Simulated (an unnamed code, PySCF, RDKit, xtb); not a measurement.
# Solving SiH3I, step by step

Only the formula SiH3I is given. Aim: find the structure of lowest free energy at 298.15 K, then its properties.

The funnel: GFN2-xTB relaxations, single points with a density functional, relaxations at B3LYP-D3(BJ)/6-311G**, harmonic vibrations, and a last energy at a higher level. All values are calculated.

6 further runs of the same task are left out: 6 set aside as unsound or not needed.

### Step 1. Possible bonding patterns

All bonding patterns within simple valence rules are listed by program: one Lewis structure each, at most two rings and one unusual centre or charged pair. O–O, O–halogen and N–halogen bonds and N–N–N chains are not drawn. That gives 1 candidate.

```csv
label,SMILES,spin
c549,[SiH3]I,singlet
```

Candidates are built by distance geometry, with a force field where one applies, in up to four conformers (letters a to d). 16 starts with atoms placed at random are added, to find patterns that the rules miss.

### Step 2. Cheap relaxation of all starts

All 17 starts are relaxed the same way. One of them, c234 (atoms placed at random), in full:

File start.xyz:

```xyz
5
c234
I      1.168120    -0.791660    -1.285830
Si    -1.014340     0.234640    -0.051290
H      1.208390    -0.200850     0.085000
H     -1.599390    -1.221720     0.302310
H     -0.490320     0.102830    -1.453580
```

Run with:

```
$ xtb start.xyz --gfn 2 --opt
```

Output (excerpt; [...] marks lines left out):

```text
* xtb version 6.7.1
[...]
          :  # basis functions                  23          :
[...]
          :  # electrons                        14          :
[...]
          :  Hamiltonian                  GFN2-xTB          :
[...]
          :  net charge                          0          :
          :  unpaired electrons                  0          :
[...]
   *** convergence criteria satisfied after 14 iterations ***
[...]
   *** GEOMETRY OPTIMIZATION CONVERGED AFTER 58 ITERATIONS ***
[...]
   *** convergence criteria satisfied after 3 iterations ***
[...]
         ::                     SUMMARY                     ::
         :::::::::::::::::::::::::::::::::::::::::::::::::::::
         :: total energy              -7.118396024189 Eh    ::
         :: gradient norm              0.000319779461 Eh/a0 ::
         :: HOMO-LUMO gap              5.201129142157 eV    ::
         ::.................................................::
         :: SCC energy                -7.157492248792 Eh    ::
         :: -> isotropic ES            0.015830913540 Eh    ::
         :: -> anisotropic ES         -0.002367293063 Eh    ::
         :: -> anisotropic XC         -0.004583044336 Eh    ::
         :: -> dispersion             -0.002811901928 Eh    ::
         :: repulsion energy           0.039096224603 Eh    ::
         :: add. restraining           0.000000000000 Eh    ::
         :: total charge               0.000000000000 e     ::
         :::::::::::::::::::::::::::::::::::::::::::::::::::::
[...]
         7        2.0000           -0.4165524             -11.3350 (HOMO)
         8                         -0.2254145              -6.1338 (LUMO)
[...]
     #   Z          covCN         q      C6AA      α(0)
     1  53 I        0.864    -0.201   386.797    33.951
     2  14 Si       3.627     0.484    98.154    19.008
     3   1 H        0.921    -0.094     5.366     3.623
     4   1 H        0.921    -0.094     5.361     3.621
     5   1 H        0.921    -0.094     5.362     3.621
[...]
     #   Z sym  total        # sym  WBO       # sym  WBO       # sym  WBO
 ---------------------------------------------------------------------------
     1  53 I    1.166 --     2 Si   1.076
     2  14 Si   3.764 --     1 I    1.076     3 H    0.896     5 H    0.896
                             4 H    0.896
     3   1 H    0.991 --     2 Si   0.896
     4   1 H    0.991 --     2 Si   0.896
     5   1 H    0.991 --     2 Si   0.896
 ---------------------------------------------------------------------------
[...]
molecular dipole:
                 x           y           z       tot (Debye)
 q only:       -0.629      -0.097      -0.340
   full:       -1.874      -0.288      -1.013       5.464
molecular quadrupole (traceless):
[...]
          | TOTAL ENERGY               -7.118396024189 Eh   |
          | GRADIENT NORM               0.000319779461 Eh/α |
          | HOMO-LUMO GAP               5.201129142157 eV   |
           -------------------------------------------------
[...]
```

### Step 3. Distinct minima at GFN2-xTB

16 of the 17 relaxations converged; 9 ended on a minimum already found. 7 distinct structures remain:

```csv
label,start,SMILES after,spin,energy (kcal/mol),note
c015,random and drawn,[SiH3]I,singlet,0.0,
c100,random,[H][H].[SiH][I] ‡,singlet,57.6,fell apart
c150,random,[SiH2][IH] ‡,singlet,72.6,
c028,random,[IH].[SiH2] ‡,singlet,73.2,loosely bound
c171,random,[IH].[SiH2] ‡,singlet,73.3,loosely bound
c844,random,[IH].[SiH2] ‡,singlet,75.3,fell apart
c810,random,[IH].[SiH2] ‡,singlet,75.3,fell apart
```

‡ marks the bonded skeleton alone, with all bonds drawn single: no Lewis structure was assigned that passes a check against the bond lengths.

### Step 4. Second filter: single points

A choice of the minima (the low ones first, few conformers of a pattern, up to a cap) and the lowest that fell apart get a single point at r2SCAN-D4/def2-SVP on the tight-binding geometry, and one at HF/STO-3G for comparison. The lowest singlets are also tried as triplets at the same geometry (label ending in t). The first, c015:

File input.yaml:

```yaml
crystal:
  periodic: [false, false, false]
  atoms:
    - {symbol: I, position_ang: [1.412700, 0.284522, 1.710434]}
    - {symbol: Si, position_ang: [-0.249601, 0.813186, -0.027212]}
    - {symbol: H, position_ang: [-0.305582, -0.348874, -0.897400]}
    - {symbol: H, position_ang: [-1.500196, 1.048993, 0.674390]}
    - {symbol: H, position_ang: [0.244299, 1.997252, -0.708142]}
basis:
  gaussian:
    orbitals: def2-SVP
hamiltonian:
  xc: {name: r2SCAN}
  dispersion: d4
scf:
  lower_state_search: off
```

Run with:

```
$ dft run input.yaml --threads 2 --pin off --max-ram 4350MiB --events-out events.jsonl --progress --plain --runs-dir runs
```

Output:

```text
Warning: RAYON_NUM_THREADS=2 ignored (pool sized by the plan → 2); use --threads N
Functional definition: r2SCAN
  name "r2SCAN"
  parameter k0 = 0.174
  parameter k1 = 0.065
  parameter a1 = 4.9479
  exchange = r2scan_x(k0 = k0, k1 = k1, a1 = a1)
  correlation = r2scan_c
these checks for a lower state are left out or cut short: stability, starts, cluster_reference, orbital_swaps, neighbouring_geometries, increment
686 factors; their error is unknown
mean field evaluation 1: about -16027.5757 eV, gradient 8.3e0 eV
mean field evaluation 2: about -16027.7955 eV, gradient 4.4e0 eV
mean field evaluation 4: about -16027.8806 eV, gradient 3.0e-1 eV
mean field evaluation 8: about -16027.8445 eV, gradient 6.5e-3 eV
mean field -16027.84452753 eV, -589.0124223237 hartree, gradient 4.5e-6 eV, S^2 0.000000; 0 other end points of the search recorded, 0 dependent functions left out
reference -16027.84453526 eV, -589.0124226074 hartree; 21, 21 occupied and 38, 38 virtual orbitals, 686 factors
Total energy: -16027.86330563 eV, -589.0131124059 hartree
Checks for a lower state left out: stability, starts, cluster_reference, orbital_swaps, neighbouring_geometries, increment
```

Wall time 1.4 s (2 threads of Intel Xeon Platinum 8488C (Sapphire Rapids), shared host).

Relative energies in kcal/mol, each column from its lowest structure that stays in one piece:

| label | SMILES | spin | GFN2-xTB | HF/STO-3G | r2SCAN-D4/def2-SVP |
| --- | --- | --- | --- | --- | --- |
| c015 | [SiH3]I | singlet | 0.0 | 0.0 | 0.0 |
| c100 | [H][H].[SiH][I] ‡ | singlet | 57.6 | 68.9 | 52.5 |
| c150 | [SiH2][IH] ‡ | singlet | 72.6 | 93.6 | 68.5 |
| c028 | [IH].[SiH2] ‡ | singlet | 73.2 | 95.9 | 71.1 |
| c171 | [IH].[SiH2] ‡ | singlet | 73.3 | 97.1 | 71.2 |
| c028t | [IH].[SiH2] ‡ | triplet | – | – | 102.7 |
| c150t | [SiH2][IH] ‡ | triplet | – | – | 105.9 |
| c015t | [SiH3]I | triplet | – | – | 120.9 |

‡ marks the bonded skeleton alone, with all bonds drawn single: no Lewis structure was assigned that passes a check against the bond lengths.

### Step 5. Refinement at B3LYP-D3(BJ)/6-311G**

3 candidates are relaxed at B3LYP-D3(BJ)/6-311G** (chosen among the lowest in one piece). The first, c015:

File input.yaml:

```yaml
crystal:
  periodic: [false, false, false]
  atoms:
    - symbol: I
      position_ang: [1.412700, 0.284522, 1.710434]
    - symbol: Si
      position_ang: [-0.249601, 0.813186, -0.027212]
    - symbol: H
      position_ang: [-0.305582, -0.348874, -0.897400]
    - symbol: H
      position_ang: [-1.500196, 1.048993, 0.674390]
    - symbol: H
      position_ang: [0.244299, 1.997252, -0.708142]
basis:
  gaussian: {orbitals: 6-311G_st__st_-spherical.json}
relax: {f_tol: 0.003}
hamiltonian: {xc: {name: B3LYP}, dispersion: d3bj}
scf: {lower_state_search: off}
```

The basis set 6-311G** is read from a file made from the Basis Set Exchange's data (not shown).

Run with:

```
$ dft run input.yaml --threads 2 --pin off --max-ram 4350MiB --events-out events.jsonl --progress --plain --runs-dir runs
```

Output (excerpt; [...] marks lines left out):

```text
Warning: RAYON_NUM_THREADS=2 ignored (pool sized by the plan → 2); use --threads N
[...]
Functional definition: B3LYP
  name "B3LYP"
[...]
981 factors; integrals over basis functions are off by at most 2.4e-4 eV
[...]
mean field -196218.11146796 eV, -7210.8825950345 hartree, gradient 2.1e-6 eV, S^2 0.000000; 0 other end points of the search recorded, 0 dependent functions left out
[...]
reference -196218.11168306 eV, -7210.8826029393 hartree; 35, 35 occupied and 71, 71 virtual orbitals, 981 factors
relax step   1: F+E_penalty+E_count = -196218.30370094 eV  Δ(F+E_penalty+E_count) = +0.000e0 eV  max|allowed force component| = 4.953e-1 eV/Å  Δτ_max = 0.0000 Å  (13 SCF iters, accepted)
[...]
relax step   4: F+E_penalty+E_count = -196218.34040253 eV  Δ(F+E_penalty+E_count) = -1.777e-2 eV  max|allowed force component| = 8.109e-2 eV/Å  Δτ_max = 0.0367 Å  (23 SCF iters, accepted)
[...]
relax step   5: F+E_penalty+E_count = -196218.34265994 eV  Δ(F+E_penalty+E_count) = -2.257e-3 eV  max|allowed force component| = 2.089e-3 eV/Å  Δτ_max = 0.0167 Å  (13 SCF iters, accepted)
Total energy: -196218.34287581 eV, -7210.8910991164 hartree
Atom 0 at     1.451778     0.271834     1.750317 Å, force    -0.001069     0.000352    -0.001056 eV/Å
Atom 1 at    -0.227827     0.806146    -0.004351 Å, force     0.002016    -0.000659     0.002089 eV/Å
Atom 2 at    -0.324416    -0.350213    -0.920813 Å, force    -0.000500     0.000967     0.000030 eV/Å
Atom 3 at    -1.526017     1.056677     0.657724 Å, force     0.000404    -0.000016    -0.000986 eV/Å
Atom 4 at     0.228102     2.010634    -0.730807 Å, force    -0.000851    -0.000645    -0.000077 eV/Å
Dipole moment:    -0.232588     0.073991    -0.242979 e Å
Checks for a lower state left out: stability, starts, cluster_reference, orbital_swaps, neighbouring_geometries, increment
```

Wall time 7.2 s (2 threads of Intel Xeon Platinum 8488C (Sapphire Rapids), shared host).

Energy change by step (eV): 0.0000, -0.0189, -0.0148, -0.0367, -0.0390.

After the run. Bond lengths: I1–Si2 2.487 Å, Si2–H3 1.479 Å, Si2–H4 1.479 Å, Si2–H5 1.479 Å. Angles: I1–Si2–H3 108.3°, I1–Si2–H4 108.3°, I1–Si2–H5 108.3°, H3–Si2–H4 110.7°, H3–Si2–H5 110.7°, H4–Si2–H5 110.7°.

### Step 6. After refinement

```csv
label,spin,r2SCAN-D4/def2-SVP (kcal/mol),"B3LYP-D3(BJ)/6-311G**, relaxed (kcal/mol)",time,note
c015,singlet,0.0,0.0,7.2 s,
c028,singlet,71.1,62.1,25 s,same minimum as c150
c150,singlet,68.5,62.1,11 s,
```

c015: Bond lengths: I1–Si2 2.487 Å, Si2–H3 1.479 Å, Si2–H4 1.479 Å, Si2–H5 1.479 Å. Angles: I1–Si2–H3 108.3°, I1–Si2–H4 108.3°, I1–Si2–H5 108.3°, H3–Si2–H4 110.7°, H3–Si2–H5 110.7°, H4–Si2–H5 110.7°.

c028: Bond lengths: I1–Si2 2.886 Å, I1–H3 1.632 Å, Si2–H4 1.526 Å, Si2–H5 1.526 Å. Angles: I1–Si2–H4 85.6°, I1–Si2–H5 85.6°, Si2–I1–H3 98.0°, H4–Si2–H5 93.0°.

c150: Bond lengths: I1–Si2 2.886 Å, I1–H3 1.632 Å, Si2–H4 1.526 Å, Si2–H5 1.526 Å. Angles: I1–Si2–H4 85.6°, I1–Si2–H5 85.6°, Si2–I1–H3 98.0°, H4–Si2–H5 93.0°.

### Step 7. Harmonic analysis of the finalists

The lowest few in one piece go on as finalists. Harmonic vibrations at B3LYP-D3(BJ)/6-311G** test each finalist and give the zero-point energy and the thermal terms. The first, c015:

File input.yaml:

```yaml
crystal:
  periodic: [false, false, false]
  atoms:
    - {symbol: I, position_ang: [1.451778, 0.271834, 1.750317]}
    - {symbol: Si, position_ang: [-0.227827, 0.806146, -0.004351]}
    - {symbol: H, position_ang: [-0.324416, -0.350213, -0.920813]}
    - {symbol: H, position_ang: [-1.526017, 1.056677, 0.657724]}
    - {symbol: H, position_ang: [0.228102, 2.010634, -0.730807]}
basis:
  gaussian:
    orbitals: 6-311G_st__st_-spherical.json
hamiltonian:
  xc: {name: B3LYP}
  dispersion: d3bj
scf:
  lower_state_search: "off"
phonons: {}
```

The basis set 6-311G** is read from a file made from the Basis Set Exchange's data (not shown).

Run with:

```
$ dft run input.yaml --threads 2 --pin off --max-ram 4350MiB --events-out events.jsonl --progress --plain --runs-dir runs
```

Output (excerpt; [...] marks lines left out):

```text
Warning: RAYON_NUM_THREADS=2 ignored (pool sized by the plan → 2); use --threads N
Functional definition: B3LYP
  name "B3LYP"
[...]
981 factors; integrals over basis functions are off by at most 2.4e-4 eV
[...]
mean field -196218.15335083 eV, -7210.8841342018 hartree, gradient 2.2e-6 eV, S^2 0.000000; 0 other end points of the search recorded, 0 dependent functions left out
[...]
reference -196218.15356670 eV, -7210.8841421348 hartree; 35, 35 occupied and 71, 71 virtual orbitals, 981 factors
[...]
981 factors; integrals over basis functions are off by at most 2.4e-4 eV
mean field -196218.15339382 eV, -7210.8841357816 hartree, gradient 2.8e-6 eV, S^2 0.000000; 0 other end points of the search recorded, 0 dependent functions left out
[...]
reference -196218.15360973 eV, -7210.8841437163 hartree; 35, 35 occupied and 71, 71 virtual orbitals, 981 factors
[...]
reference -196218.15357048 eV, -7210.8841422737 hartree; 35, 35 occupied and 71, 71 virtual orbitals, 981 factors
Total energy: -196218.34287580 eV, -7210.8910991159 hartree
Atom 0 at     1.451778     0.271834     1.750317 Å, force    -0.001071     0.000353    -0.001059 eV/Å
Atom 1 at    -0.227827     0.806146    -0.004351 Å, force     0.002028    -0.000650     0.002086 eV/Å
Atom 2 at    -0.324416    -0.350213    -0.920813 Å, force    -0.000500     0.000964     0.000029 eV/Å
Atom 3 at    -1.526017     1.056677     0.657724 Å, force     0.000396    -0.000015    -0.000983 eV/Å
Atom 4 at     0.228102     2.010634    -0.730807 Å, force    -0.000854    -0.000652    -0.000073 eV/Å
Dipole moment:    -0.232588     0.073991    -0.242979 e Å
Vibrations: 345.12 593.85 593.88 917.80 951.35 951.36 2251.92 2271.30 2271.31 cm⁻¹, zero-point energy 0.691081 eV
Checks for a lower state left out: stability, starts, cluster_reference, orbital_swaps, neighbouring_geometries, increment
```

Run time: 31 s. Hardware: 2 threads of Intel Xeon Platinum 8488C (Sapphire Rapids), shared host.

### Step 8. Thermal terms of the finalists

At 298.15 K and 1 atm, ideal gas, rigid rotor and harmonic oscillator:

```csv
label,SMILES,spin,point group,lowest mode (cm⁻¹),zero-point (kcal/mol),G − E (kcal/mol)
c015,[SiH3]I,singlet,C3v,345,15.9,-0.5
c150,[SiH2][IH] ‡,singlet,Cs,121,13.1,-5.0
```

‡ marks the bonded skeleton alone, with all bonds drawn single: no Lewis structure was assigned that passes a check against the bond lengths.

### Step 9. Energies at the top level

Each finalist gets a single point at CCSD(T)/def2-TZVPP.

c015, CCSD(T)/def2-TZVPP:

File input.yaml:

```yaml
basis:
  gaussian:
    orbitals: def2-TZVPP
crystal:
  periodic: [false, false, false]
  atoms:
    - {symbol: I, position_ang: [1.451778, 0.271834, 1.750317]}
    - {symbol: Si, position_ang: [-0.227827, 0.806146, -0.004351]}
    - {symbol: H, position_ang: [-0.324416, -0.350213, -0.920813]}
    - {symbol: H, position_ang: [-1.526017, 1.056677, 0.657724]}
    - {symbol: H, position_ang: [0.228102, 2.010634, -0.730807]}
magnetization:
  spin_polarized: false
correlation:
  method: ccsd_t
  frozen_orbitals: {Si: 5, H: 0, I: 4}
```

Run with:

```
$ dft run input.yaml --threads 2 --pin off --max-ram 4350MiB --events-out events.jsonl --progress --plain --runs-dir runs
```

Output (excerpt; [...] marks lines left out):

```text
Warning: RAYON_NUM_THREADS=2 ignored (pool sized by the plan → 2); use --threads N
Functional definition: HF
  name "HF"
[...]
944 factors; integrals over basis functions are off by at most 6.7e-4 eV
[...]
mean field -15983.58247424 eV, -587.3858218669 hartree, gradient 2.1e-6 eV, S^2 0.000000; 0 other end points of the search recorded, 0 dependent functions left out
9 core orbitals not correlated: weight in the atoms' cores, before any rotation towards them, 1.000 or more for the frozen orbitals, at most 0.000 for the correlated occupied ones
reference -15983.58247424 eV, -587.3858218669 hartree; 12, 12 occupied and 113, 113 virtual orbitals, 944 factors
second order -17.04902168 eV of doubles, -0.00000000 eV of singles
cycle   1  -16.40481765 eV  change    6.4e-1 eV  update   8.0e-2
[...]
cycle   8  -16.88681999 eV  change   -1.5e-5 eV  update   1.8e-5
perturbative correction -0.39687989 eV, -0.0145850669 hartree
Total energy: -16000.86617411 eV, -588.0209861219 hartree
```

Wall time 8.1 s (2 threads of Intel Xeon Platinum 8488C (Sapphire Rapids), shared host); peak memory 0.77 GiB.

### Step 10. c150 at CCSD(T)/def2-TZVPP

File input.yaml:

```yaml
crystal:
  periodic: [false, false, false]
  atoms:
    - symbol: I
      position_ang: [1.040264, 0.965123, -1.242937]
    - symbol: Si
      position_ang: [-0.591274, -0.274020, 0.789089]
    - symbol: H
      position_ang: [1.360592, 2.360148, -0.458077]
    - symbol: H
      position_ang: [0.251158, -1.521000, 0.537032]
    - symbol: H
      position_ang: [-1.555100, -0.598011, -0.348517]
basis:
  gaussian: {orbitals: def2-TZVPP}
correlation: {method: ccsd_t, frozen_orbitals: {Si: 5, H: 0, I: 4}}
```

Run with:

```
$ dft run input.yaml --threads 2 --pin off --max-ram 4350MiB --events-out events.jsonl --progress --plain --runs-dir runs
```

Output (excerpt; [...] marks lines left out):

```text
Warning: RAYON_NUM_THREADS=2 ignored (pool sized by the plan → 2); use --threads N
Functional definition: HF
  name "HF"
[...]
945 factors; integrals over basis functions are off by at most 1.0e-3 eV
[...]
mean field -15980.46870147 eV, -587.2713928282 hartree, gradient 9.5e-6 eV, S^2 0.000000; 0 other end points of the search recorded, 0 dependent functions left out
9 core orbitals not correlated: weight in the atoms' cores, before any rotation towards them, 1.000 or more for the frozen orbitals, at most 0.000 for the correlated occupied ones
reference -15980.46870147 eV, -587.2713928282 hartree; 12, 12 occupied and 113, 113 virtual orbitals, 945 factors
second order -17.17771401 eV of doubles, -0.00000000 eV of singles
cycle   1  -16.66200666 eV  change    5.2e-1 eV  update   8.8e-2
[...]
cycle  11  -17.19030571 eV  change   -1.3e-5 eV  update   5.2e-6
perturbative correction -0.42406360 eV, -0.0155840497 hartree
Total energy: -15998.08307077 eV, -587.9187089607 hartree
```

It took 9 s on 2 threads of Intel Xeon Platinum 8488C (Sapphire Rapids), shared host; peak memory 0.76 GiB.

### Step 11. Free energies and the winner

Energies in kcal/mol from c015; G adds the thermal terms to the CCSD(T)/def2-TZVPP energy. The columns left of the relaxed level are at the tight-binding geometries.

```
label        SMILES     spin  GFN2-xTB  HF/STO-3G  r2SCAN-D4/def2-SVP  B3LYP-D3(BJ)/6-311G**  HF/def2-TZVPP  MP2/def2-TZVPP  CCSD(T)/def2-TZVPP     G  share at equilibrium     T1
 c015       [SiH3]I  singlet       0.0        0.0                 0.0                    0.0            0.0             0.0                 0.0   0.0               100.0 %  0.008
 c150  [SiH2][IH] ‡  singlet      72.6       93.6                68.5                   62.1           71.8            68.8                64.2  59.7               < 0.1 %  0.010
```

‡ marks the bonded skeleton alone, with all bonds drawn single: no Lewis structure was assigned that passes a check against the bond lengths.

Lowest found: c015, `[SiH3]I`, a singlet of point group C3v. Bond lengths: I1–Si2 2.487 Å, Si2–H3 1.479 Å, Si2–H4 1.479 Å, Si2–H5 1.479 Å. Angles: I1–Si2–H3 108.3°, I1–Si2–H4 108.3°, I1–Si2–H5 108.3°, H3–Si2–H4 110.7°, H3–Si2–H5 110.7°, H4–Si2–H5 110.7°.

```xyz
5

I     1.4518    0.2718    1.7503
Si   -0.2278    0.8061   -0.0044
H    -0.3244   -0.3502   -0.9208
H    -1.5260    1.0567    0.6577
H     0.2281    2.0106   -0.7308
```

### Step 12. Density, orbitals and dipole (PBE0/def2-TZVPD)

File input.yaml:

```yaml
crystal:
  periodic: [false, false, false]
  atoms:
    - {symbol: I, position_ang: [1.451778, 0.271834, 1.750317]}
    - {symbol: Si, position_ang: [-0.227827, 0.806146, -0.004351]}
    - {symbol: H, position_ang: [-0.324416, -0.350213, -0.920813]}
    - {symbol: H, position_ang: [-1.526017, 1.056677, 0.657724]}
    - {symbol: H, position_ang: [0.228102, 2.010634, -0.730807]}
basis:
  gaussian:
    orbitals: def2-TZVPD
hamiltonian:
  xc: {name: PBE0}
output:
  forces: true
  orbitals: {seedname: orbitals}
```

Run with:

```
$ dft run input.yaml --threads 2 --pin off --max-ram 4350MiB --events-out events.jsonl --progress --plain --runs-dir runs
```

Output (excerpt; [...] marks lines left out):

```text
Warning: RAYON_NUM_THREADS=2 ignored (pool sized by the plan → 2); use --threads N
Functional definition: PBE0
  name "PBE0"
[...]
908 factors; their error is unknown
[...]
mean field -16025.56182358 eV, -588.9285345005 hartree, gradient 3.1e-5 eV, S^2 0.000000; 0 other end points of the search recorded, 0 dependent functions left out
[...]
reference -16025.56185479 eV, -588.9285356476 hartree; 21, 21 occupied and 108, 108 virtual orbitals, 908 factors
Total energy: -16025.56185479 eV, -588.9285356476 hartree
Atom 0 at     1.451778     0.271834     1.750317 Å, force    -0.349176     0.111089    -0.364725 eV/Å
Atom 1 at    -0.227827     0.806146    -0.004351 Å, force     0.339776    -0.108103     0.354927 eV/Å
Atom 2 at    -0.324416    -0.350213    -0.920813 Å, force     0.008934    -0.034827    -0.012643 eV/Å
Atom 3 at    -1.526017     1.056677     0.657724 Å, force    -0.023363     0.003068     0.029936 eV/Å
Atom 4 at     0.228102     2.010634    -0.730807 Å, force     0.023828     0.028774    -0.007495 eV/Å
Dipole moment:    -0.186624     0.059369    -0.194962 e Å
```

It took 1.4 s on 2 threads of Intel Xeon Platinum 8488C (Sapphire Rapids), shared host.

(Continued in part 2 of 2.)
